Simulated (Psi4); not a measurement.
# OMP2/6-31G(d) (density fitting for correlation, spherical functions) run of Si4H10 (SMILES [SiH3][SiH]([SiH3])[SiH3])

Aim: the vertical singlet–triplet gap of Si4H10 at OMP2/6-31G* (density fitting for correlation, spherical functions), from 2 runs. 

The results are computed with Psi4 1.11.

1 further run of the same task is left out (set aside as unsound or not needed). Runs told in other sessions of the task aren't counted.

### 1 The molecule

Si4H10: 14 atoms, total charge 0, spin state singlet. As SMILES, `[SiH3][SiH]([SiH3])[SiH3]`. The shape is that of a PBE0-D4/def2-TZVP optimisation.

Bond lengths: Si1–Si2 2.337 Å, Si2–Si3 2.337 Å, Si2–Si4 2.337 Å, Si1–H5 1.488 Å, Si1–H6 1.488 Å, Si1–H7 1.488 Å, Si2–H8 1.492 Å, Si3–H9 1.488 Å, Si3–H10 1.488 Å, Si3–H11 1.488 Å, Si4–H12 1.488 Å, Si4–H13 1.488 Å, Si4–H14 1.488 Å. Some angles: Si1–Si2–Si3 109.6°, Si1–Si2–Si4 109.6°, Si3–Si2–Si4 109.6°, Si1–Si2–H8 109.3°, Si3–Si2–H8 109.3°, Si4–Si2–H8 109.3°, Si2–Si1–H5 110.8°, Si2–Si1–H6 110.8°, Si2–Si1–H7 109.2°, Si2–Si3–H9 109.2°.

### 2 A single-point energy at OMP2/6-31G(d) (density fitting for correlation, spherical functions)

The input, calc.in:

```
memory 2200 mb

molecule mol {
  0 1
  Si    -2.99823947     0.84994212    -2.77453369
  Si    -0.82713312    -0.06296567     0.96198398
  Si     2.12405216     3.12020239     1.77840236
  Si     1.24729483    -3.94181752     0.56215573
  H     -4.89212299    -1.14882120    -3.34243419
  H     -4.32276741     3.32227081    -2.58081787
  H     -1.16339099     0.97859467    -4.90117478
  H     -2.66360677    -0.20250305     3.09788473
  H      3.95143622     3.25467530    -0.35426696
  H      3.54382230     2.58221626     4.14466072
  H      0.85534674     5.61624715     2.03238155
  H      2.65417703    -4.56841291     2.91426004
  H      3.07789143    -3.79485352    -1.56692311
  H     -0.58675996    -6.00475594     0.02844038
  units bohr
  symmetry c1
  no_reorient
  no_com
}

set puream true
set e_convergence 1e-09
set d_convergence 1e-08
set scf_type pk
set num_frozen_docc 20

e, wfn = energy("omp2/6-31G*", return_wfn=True)
```

Started as:

```
$ psi4 -n 1 calc.in calc.out
```

calc.out:

```text
[...]
  Running in c1 symmetry.
[...]
  Nuclear repulsion =  328.836297863408276
[...]
  Multiplicity = 1
[...]
  Nalpha       = 33
  Nbeta        = 33
[...]
    Number of basis functions: 92
[...]
   @RHF iter   1: -1161.39560981330487   -9.66907e-01   2.19470e-03 ADIIS/DIIS
[...]
   @RHF iter  10: -1161.46361438533518   -1.13687e-12   1.94732e-09 DIIS
[...]
    Orbital Energies [Eh]
    ---------------------
    Doubly Occupied:
       1A    -68.756877     2A    -68.756877     3A    -68.756866
       4A    -68.742882     5A     -6.123033     6A     -6.123032
       7A     -6.123030     8A     -6.112258     9A     -4.228131
      10A     -4.228130    11A     -4.228128    12A     -4.228116
      13A     -4.228116    14A     -4.228116    15A     -4.227929
      16A     -4.227928    17A     -4.227923    18A     -4.217145
      19A     -4.216951    20A     -4.216951    21A     -0.782375
      22A     -0.717777    23A     -0.717776    24A     -0.628820
      25A     -0.505303    26A     -0.494173    27A     -0.494159
      28A     -0.484687    29A     -0.484667    30A     -0.480973
      31A     -0.443276    32A     -0.384292    33A     -0.384287
[...]
  @RHF Final Energy: -1161.46361438533518
   => Energetics <=
    Nuclear Repulsion Energy =            328.8362978634082765
    One-Electron Energy =               -2266.1978573536034673
    Two-Electron Energy =                 775.8979451048600140
    Total Energy =                      -1161.4636143853354042
[...]
 Multipole Moments:
 ------------------------------------------------------------------------------------
     Multipole            Electronic (a.u.)      Nuclear  (a.u.)        Total (a.u.)
 ------------------------------------------------------------------------------------
 L = 1.  Multiply by 2.5417464519 to convert [e a0] to [Debye]
 Dipole X            :          5.8594036           -5.9023328           -0.0429292
 Dipole Y            :          0.4469843           -0.4502839           -0.0032996
 Dipole Z            :         -6.8141974            6.8641278            0.0499304
 Magnitude           :                                                    0.0659306
[...]
	Warning: cc_lambda option is changed to TRUE
	For this residual convergence, default PCG convergence is:     1.00e-07
[...]
	DF-MP2 Total Energy (a.u.)         : -1161.78195173520066
[...]
	DF-MP2 Total Energy (a.u.)         : -1161.78790961132813
[...]
	DF-OMP2 Total Energy (a.u.)        : -1161.78790961133109
[...]
```

It took 37 s on 1 thread of Intel Xeon Platinum 8175M at 2.50GHz (Skylake/Cascade Lake), shared host; peak memory 0.36 GiB.

### 3 The triplet, same level

The input, calc.py:

```python
import psi4

psi4.set_memory(2200000000)
psi4.set_num_threads(1)
psi4.core.set_output_file('output.dat', False)

geom = psi4.geometry("""
0 3
Si    -1.586600     0.449770    -1.468220
Si    -0.437700    -0.033320     0.509060
Si     1.124000     1.651140     0.941090
Si     0.660040    -2.085920     0.297480
H     -2.588800    -0.607930    -1.768740
H     -2.287510     1.758070    -1.365710
H     -0.615640     0.517850    -2.593590
H     -1.409520    -0.107160     1.639330
H      2.091010     1.722300    -0.187470
H      1.875310     1.366450     2.193260
H      0.452630     2.971990     1.075490
H      1.404530    -2.417500     1.542160
H      1.628750    -2.008150    -0.829180
H     -0.310500    -3.177580     0.015050
symmetry c1
""")

psi4.set_options({
    'reference': 'uhf',
    'puream': True,
    'e_convergence': 1e-09,
    'd_convergence': 1e-08,
    'scf_type': 'pk',
    'num_frozen_docc': 20,
    'maxiter': 100,
})

result, w = psi4.energy('omp2/6-31G*', return_wfn=True)
print('E =', round(result, 9))
for k, v in sorted(psi4.core.scalar_variables().items()):
    print(f'{k:45s} {v:18.10f}')
```

Started as:

```
$ python calc.py
```

output.dat, shortened:

```text
[...]
  Running in c1 symmetry.
[...]
  Nuclear repulsion =  328.836297667382325
[...]
  Multiplicity = 3
[...]
  Nalpha       = 34
  Nbeta        = 32
[...]
    Number of basis functions: 92
[...]
   @UHF iter   1: -1161.11566732624601   -6.86964e-01   2.32014e-03 DIIS/ADIIS
[...]
   @UHF iter  34: -1161.21810046420569   -4.93401e-11   9.56256e-09 DIIS
[...]
   @S^2 Observed:                2.015989344E+00
[...]
  @UHF Final Energy: -1161.21810046420569
   => Energetics <=
    Nuclear Repulsion Energy =            328.8362976673823255
    One-Electron Energy =               -2265.0065733683595681
    Two-Electron Energy =                 774.9521752367716090
    Total Energy =                      -1161.2181004642056905
  UHF NO Occupations:
  HONO-2 :   32  A 1.9957509
  HONO-1 :   33  A 1.0000000
  HONO-0 :   34  A 1.0000000
  LUNO+0 :   35  A 0.0042491
  LUNO+1 :   36  A 0.0014516
[...]
 Multipole Moments:
 ------------------------------------------------------------------------------------
     Multipole            Electronic (a.u.)      Nuclear  (a.u.)        Total (a.u.)
 ------------------------------------------------------------------------------------
 L = 1.  Multiply by 2.5417464519 to convert [e a0] to [Debye]
 Dipole X            :         -0.8941854            0.7225915           -0.1715939
 Dipole Y            :          0.0156014            0.0551368            0.0707382
 Dipole Z            :          0.5544571           -0.8403281           -0.2858710
 Magnitude           :                                                    0.3408380
[...]
	Warning: cc_lambda option is changed to TRUE
	For this residual convergence, default PCG convergence is:     1.00e-07
[...]
	DF-SCS-MP2 Total Energy (a.u.)     : -1161.54951250021645
	DF-SOS-MP2 Total Energy (a.u.)     : -1161.55699896778151
[...]
	DF-SCS-OMP2 Total Energy (a.u.)    : -1161.55731629691650
	DF-SOS-OMP2 Total Energy (a.u.)    : -1161.53669109990642
	DF-SCS(N)-OMP2 Total Energy (a.u.) : -1161.31757152740556
[...]
	DF-OMP2 Total Energy (a.u.)        : -1161.54389658810237
[...]
```

Wall time 2 min (1 thread of Intel Xeon Platinum 8175M at 2.50GHz (Skylake/Cascade Lake), shared host); peak memory 0.36 GiB.

### 4 Results

Level: OMP2/6-31G* (density fitting for correlation, spherical functions), 20 core orbitals frozen.

| quantity | value |
| --- | --- |
| singlet: total energy | -1161.78791 Eh |
| singlet: HOMO energy (Hartree–Fock orbitals) | -10.46 eV |
| singlet: LUMO energy (Hartree–Fock orbitals) | 3.17 eV |
| singlet: HOMO–LUMO gap (Hartree–Fock orbitals) | 13.63 eV |
| singlet: correlation energy (20 core orbitals frozen) | -324.3 mEh |
| triplet: total energy | -1161.54390 Eh |
| triplet: HOMO energy (Hartree–Fock orbitals) (highest over α and β) | -3.31 eV |
| triplet: LUMO energy (Hartree–Fock orbitals) (lowest over α and β) | -2.53 eV |
| triplet: correlation energy (20 core orbitals frozen) | -325.8 mEh |
| triplet: ⟨S²⟩ of the reference determinant | 2.016 |
| vertical energy of the triplet above the singlet | 6.640 eV |

In words: At this shape the triplet lies 6.64 eV (153 kcal/mol) above the singlet.
